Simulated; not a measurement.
# Ga2PN: the cost of one run

Computed with an electronic-structure code (plane waves, PAW, unless a step's input says otherwise).

2 further runs of the same task are left out: 2 that didn't finish. Runs told in other sessions of the task aren't counted.

### Step 1. The system as given

It takes space group P-4m2 (No. 115, tetragonal). The conventional cell has a = 3.531 Å, b = 3.531 Å, c = 4.957 Å, α = 90.00°, β = 90.00°, γ = 90.00°. N (site symmetry -4m2) has 4 Ga at 2.04 Å in its first shell of neighbours. Around Ga (site symmetry 2mm) lie 2 N at 2.04 Å and 2 P at 2.29 Å. P (site symmetry -4m2) is surrounded by 4 Ga at 2.29 Å.

As a file:

```xyz
4
Lattice="3.5309 0.0000 0.0000 0.0000 3.5309 0.0000 0.0000 0.0000 4.9571" Properties=species:S:1:pos:R:3 pbc="T T T"
N     0.0000    0.0000    0.0000
Ga    0.0000    1.7655    3.9299
P     1.7655    1.7655    2.4786
Ga    1.7655    0.0000    1.0272
```

The cell was relaxed beforehand with r2SCAN; those runs aren't shown.

### Step 2. PBE, anion s p, 6×6×4

input.yaml reads:

```yaml
crystal:
  lattice:
    - [3.530910308, 0.0, 0.0]
    - [0.0, 3.530910308, 0.0]
    - [0.0, 0.0, 4.9571255115]
  atoms:
    - { symbol: "N", position: [0.0, 0.0, 0.0] }
    - { symbol: Ga, position: [0.0, 0.5, 0.792783836] }
    - { symbol: P, position: [0.5, 0.5, 0.5] }
    - { symbol: Ga, position: [0.5, 0.0, 0.207216164] }
kpoints:
  mp_grid: { grid: [6, 6, 4] }
  band_path:
    path:
      - [[0.0, 0.0, 0.0], [0.0, 0.5, 0.0], [0.5, 0.5, 1.915647559229e-33], [0.0, 0.0, 0.0], [1.742855896867e-50, 0.0, 0.5], [1.742855896867e-50, 0.5, 0.5], [0.5, 0.5, 0.5], [1.742855896867e-50, 0.0, 0.5]]
      - [[0.0, 0.5, 0.0], [1.742855896867e-50, 0.5, 0.5]]
      - [[0.5, 0.5, 1.915647559229e-33], [0.5, 0.5, 0.5]]
    npoints: 10
hamiltonian:
  xc: pbe
scf:
  occupations: { method: fermi_dirac, width: 0.02 }
  n_extra_bands: 6
output:
  forces: false
  stress: false
  eigenvalues: true
  wannier:
    kmesh: [6, 6, 4]
    projections:
      - { species: "N", l: s, shell: 2 }
      - { species: "N", l: p, shell: 2 }
      - { species: P, l: s, shell: 3 }
      - { species: P, l: p, shell: 3 }
    minimise: true
    write_hr: true
    conv_tol: 1.0e-08
    max_iter: 3000
  write_density: true
  write_potential: true
  elf: true
  volumetric_format: npy
```

Started as:

```bash
dft run input.yaml --threads 4 --pin off --max-ram 3686MiB --backend cpu --events-out ev --progress --plain --runs-dir out
```

What time and memory should one allow on 4 threads of Arm Neoverse V1, shared host?

About 5.1 s, with a peak of 0.39 GiB.
